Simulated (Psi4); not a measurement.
**HSE06/def2-SVP run of CBrCl3 (bromotrichloromethane)**

What is the energy change on altering one bond length of CBrCl3 (bromotrichloromethane) at HSE06/def2-SVP? 

Program for the calculation: Psi4 1.11.

1 further run of the same task is left out (it didn't finish). Runs told in other sessions of the task aren't counted.

## 1. The structure to begin with

CBrCl3 has 5 atoms, charge 0, and is taken as a singlet. SMILES: `ClC(Cl)(Cl)Br`. Geometry: relaxed at PBE0-D4/def2-TZVP.

Bond lengths: Cl1–C2 1.759 Å, C2–Cl3 1.759 Å, C2–Cl4 1.759 Å, C2–Br5 1.945 Å. Angles: Cl1–C2–Cl3 109.7°, Cl1–C2–Cl4 109.7°, Cl1–C2–Br5 109.3°, Cl3–C2–Cl4 109.7°, Cl3–C2–Br5 109.3°, Cl4–C2–Br5 109.3°.

## 2. Energy and gradient at HSE06/def2-SVP

Input file run.py:

```python
import psi4

psi4.set_memory(2200000000)
psi4.set_num_threads(1)
psi4.set_output_file('output.dat', False)

molecule = psi4.geometry("""
Cl     0.187020    -0.494770     1.692190
C     -0.024570    -0.031530     0.008500
Cl    -1.695240     0.443310    -0.269970
Cl     0.388290    -1.386010    -1.035110
Br     1.144500     1.469020    -0.395610
units angstrom
symmetry c1
no_reorient
no_com
""")

psi4.set_options({
    'reference': 'rks',
    'puream': True,
    'e_convergence': 1e-09,
    'd_convergence': 1e-08,
    'scf_type': 'pk',
    'dft_radial_points': 99,
    'dft_spherical_points': 590,
})

e, wfn = psi4.gradient('hse06/def2-SVP', return_wfn=True)
print('gradient / Eh bohr^-1')
print(e.np.round(6))
print(f'energy = {wfn.energy():.10f} Eh')
```

On the command line:

```bash
$ python run.py
```

output.dat:

```text
[...]
  Running in c1 symmetry.
[...]
  Nuclear repulsion =  621.286900105819655
[...]
  Multiplicity = 1
[...]
  Nalpha       = 46
  Nbeta        = 46
[...]
    Number of basis functions: 100
[...]
   @RKS iter   1: -3991.00293258617057   -1.00425e+00   1.34530e-02 ADIIS/DIIS
[...]
   @RKS iter  11: -3991.30036031096961   -1.31877e-11   1.03974e-09 DIIS
[...]
    Orbital Energies [Eh]
    ---------------------
    Doubly Occupied:
       1A   -483.212785     2A   -101.702722     3A   -101.702721
       4A   -101.702662     5A    -62.638402     6A    -56.420712
       7A    -56.416486     8A    -56.416486     9A    -10.442722
      10A     -9.548986    11A     -9.548985    12A     -9.548943
      13A     -8.788313    14A     -7.289209    15A     -7.289208
      16A     -7.289184    17A     -7.277857    18A     -7.277856
      19A     -7.277847    20A     -7.277844    21A     -7.277824
      22A     -7.277824    23A     -6.601483    24A     -6.586461
      25A     -6.586461    26A     -2.684242    27A     -2.679995
      28A     -2.679995    29A     -2.667879    30A     -2.667879
      31A     -0.984190    32A     -0.863186    33A     -0.863185
      34A     -0.811404    35A     -0.623069    36A     -0.502242
[...]
  @RKS Final Energy: -3991.30036031096961
   => Energetics <=
    Nuclear Repulsion Energy =            621.2869001058196545
    One-Electron Energy =               -6777.4791700531332026
    Two-Electron Energy =                2302.7217520901731405
    DFT Exchange-Correlation Energy =    -137.8298424538294853
    Empirical Dispersion Energy =           0.0000000000000000
    VV10 Nonlocal Energy =                  0.0000000000000000
    Total Energy =                      -3991.3003603109696087
[...]
 Multipole Moments:
 ------------------------------------------------------------------------------------
     Multipole            Electronic (a.u.)      Nuclear  (a.u.)        Total (a.u.)
 ------------------------------------------------------------------------------------
 L = 1.  Multiply by 2.5417464519 to convert [e a0] to [Debye]
 Dipole X            :        -39.4327239           39.4409842            0.0082603
 Dipole Y            :        -50.6142526           50.6248747            0.0106221
 Dipole Z            :         13.6305437          -13.6333913           -0.0028476
 Magnitude           :                                                    0.0137540
[...]
  -Total Gradient:
     Atom            X                  Y                   Z
    ------   -----------------  -----------------  -----------------
       1       -0.000725409587     0.001077708238    -0.004552959927
       2       -0.000552487866    -0.000707758932     0.000190500480
       3        0.004424893876    -0.001486812339     0.000810714059
       4       -0.001273497056     0.003515591720     0.002902862638
       5       -0.001875978901    -0.002407289825     0.000647517555
[...]
```

On the terminal:

```text
gradient / Eh bohr^-1
[[-0.000725  0.001078 -0.004553]
 [-0.000552 -0.000708  0.000191]
 [ 0.004425 -0.001487  0.000811]
 [-0.001273  0.003516  0.002903]
 [-0.001876 -0.002407  0.000648]]
energy = -3991.3003603110 Eh
```

Wall time 53 s (1 thread of Intel Xeon Platinum 8259CL at 2.50GHz (Skylake/Cascade Lake), shared host); peak memory 1 GiB.

## 3. The distorted shape

Input file cbrcl3.py:

```python
import psi4

psi4.set_memory('2200 MB')
psi4.set_num_threads(1)
psi4.core.set_output_file('cbrcl3.out', False)

m = psi4.geometry("""
0 1
Cl     0.688194    -0.637214     1.775727
C      0.476604    -0.173974     0.092037
Cl    -1.695240     0.443310    -0.269970
Cl     0.889464    -1.528454    -0.951573
Br     1.645674     1.326576    -0.312073
symmetry c1
no_reorient
no_com
""")

psi4.set_options({
    'basis': 'def2-SVP',
    'puream': True,
    'e_convergence': 1e-09,
    'd_convergence': 1e-08,
    'scf_type': 'pk',
    'dft_radial_points': 99,
    'dft_spherical_points': 590,
})

result, w = psi4.gradient('hse06', molecule=m, return_wfn=True)
psi4.oeprop(w, 'LOWDIN_CHARGES', 'QUADRUPOLE', 'MAYER_INDICES')
print('gradient / Eh bohr^-1')
print(result.np.round(6))
print(f'energy = {w.energy():.10f} Eh')
for k, v in sorted(psi4.core.scalar_variables().items()):
    print(f'{k:45s} {v:18.10f}')
```

On the command line:

```bash
$ python cbrcl3.py
```

cbrcl3.out:

```text
[...]
  Running in c1 symmetry.
[...]
  Nuclear repulsion =  586.862808725791638
[...]
  Multiplicity = 1
[...]
  Nalpha       = 46
  Nbeta        = 46
[...]
    Number of basis functions: 100
[...]
   @RKS iter   1: -3990.94132138193072   -1.30999e+00   1.35031e-02 ADIIS/DIIS
[...]
   @RKS iter  12: -3991.25678764671511    1.27329e-11   4.36033e-09 DIIS
[...]
  @RKS Final Energy: -3991.25678764671511
   => Energetics <=
    Nuclear Repulsion Energy =            586.8628087257916377
    One-Electron Energy =               -6708.3408919689391041
    Two-Electron Energy =                2267.9400576956327313
    DFT Exchange-Correlation Energy =    -137.7187620991997221
    Empirical Dispersion Energy =           0.0000000000000000
    VV10 Nonlocal Energy =                  0.0000000000000000
    Total Energy =                      -3991.2567876467151109
[...]
  -Total Gradient:
     Atom            X                  Y                   Z
    ------   -----------------  -----------------  -----------------
       1        0.013719904017    -0.006175498704     0.012199023958
       2        0.009809964511    -0.002748006425     0.001625007462
       3       -0.055477703738     0.015911137705    -0.009294195914
       4        0.014937393083    -0.011561882585    -0.004288600491
       5        0.017011482230     0.004566029559    -0.000238479867
[...]
 Multipole Moments:
 ------------------------------------------------------------------------------------
     Multipole            Electronic (a.u.)      Nuclear  (a.u.)        Total (a.u.)
 ------------------------------------------------------------------------------------
 L = 1.  Multiply by 2.5417464519 to convert [e a0] to [Debye]
 Dipole X            :       -109.6529177          110.4721043            0.8191865
 Dipole Y            :        -30.6141705           30.4363636           -0.1778069
 Dipole Z            :          1.9123089           -1.7937375            0.1185715
 Magnitude           :                                                    0.8466056
 L = 2.  Multiply by 1.3450342976 to convert [e a0^2] to [Debye ang]
 Quadrupole XX       :       -639.2471332          594.6092186          -44.6379147
 Quadrupole XY       :       -115.5424221          116.3063044            0.7638823
[...]
```

The script printed:

```text
gradient / Eh bohr^-1
[[ 0.01372  -0.006175  0.012199]
 [ 0.00981  -0.002748  0.001625]
 [-0.055478  0.015911 -0.009294]
 [ 0.014937 -0.011562 -0.004289]
 [ 0.017011  0.004566 -0.000238]]
energy = -3991.2567876467 Eh
CURRENT ENERGY                                  -3991.2567876467
CURRENT REFERENCE ENERGY                        -3991.2567876467
DD SOLVATION ENERGY                                 0.0000000000
DFT FUNCTIONAL TOTAL ENERGY                     -3991.2567876467
DFT TOTAL ENERGY                                -3991.2567876467
DFT VV10 ENERGY                                     0.0000000000
DFT XC ENERGY                                    -137.7187620992
GRID ELECTRONS ALPHA                               45.9999999266
GRID ELECTRONS BETA                                45.9999999266
GRID ELECTRONS TOTAL                               91.9999998533
NUCLEAR REPULSION ENERGY                          586.8628087258
ONE-ELECTRON ENERGY                             -6708.3408919689
PCM POLARIZATION ENERGY                             0.0000000000
PE ENERGY                                           0.0000000000
SCF ITERATION ENERGY                            -3991.2567876467
SCF ITERATIONS                                     12.0000000000
SCF TOTAL ENERGY                                -3991.2567876467
TWO-ELECTRON ENERGY                              2267.9400576956
XC GRID RADIAL POINTS                              99.0000000000
XC GRID SPHERICAL POINTS                          590.0000000000
XC GRID TOTAL POINTS                           262077.0000000000
```

Wall time 51 s (1 thread of Intel Xeon Platinum 8259CL at 2.50GHz (Skylake/Cascade Lake), shared host); peak memory 1 GiB.

## 4. Summary of results

At HSE06/def2-SVP:

```
                                                          quantity           value
                                         first shape: total energy  -3991.30036 Eh
                                        first shape: dipole moment          0.03 D
                                          first shape: HOMO energy        -8.07 eV
                                          first shape: LUMO energy        -1.88 eV
                                        first shape: HOMO–LUMO gap         6.20 eV
                             first shape: largest force on an atom      0.244 eV/Å
                                     distorted shape: total energy  -3991.25679 Eh
                                    distorted shape: dipole moment          2.15 D
                                      distorted shape: HOMO energy        -8.03 eV
                                      distorted shape: LUMO energy        -4.14 eV
                                    distorted shape: HOMO–LUMO gap         3.88 eV
                         distorted shape: largest force on an atom      3.006 eV/Å
energy change with the C2–Cl3 bond stretched from 1.759 to 2.287 Å        1.186 eV
```

**Reading.** With the C2–Cl3 bond stretched from 1.759 to 2.287 Å the energy rises by 1.19 eV (114 kJ/mol). The first shape isn't relaxed at this level, so the change isn't measured from a minimum.
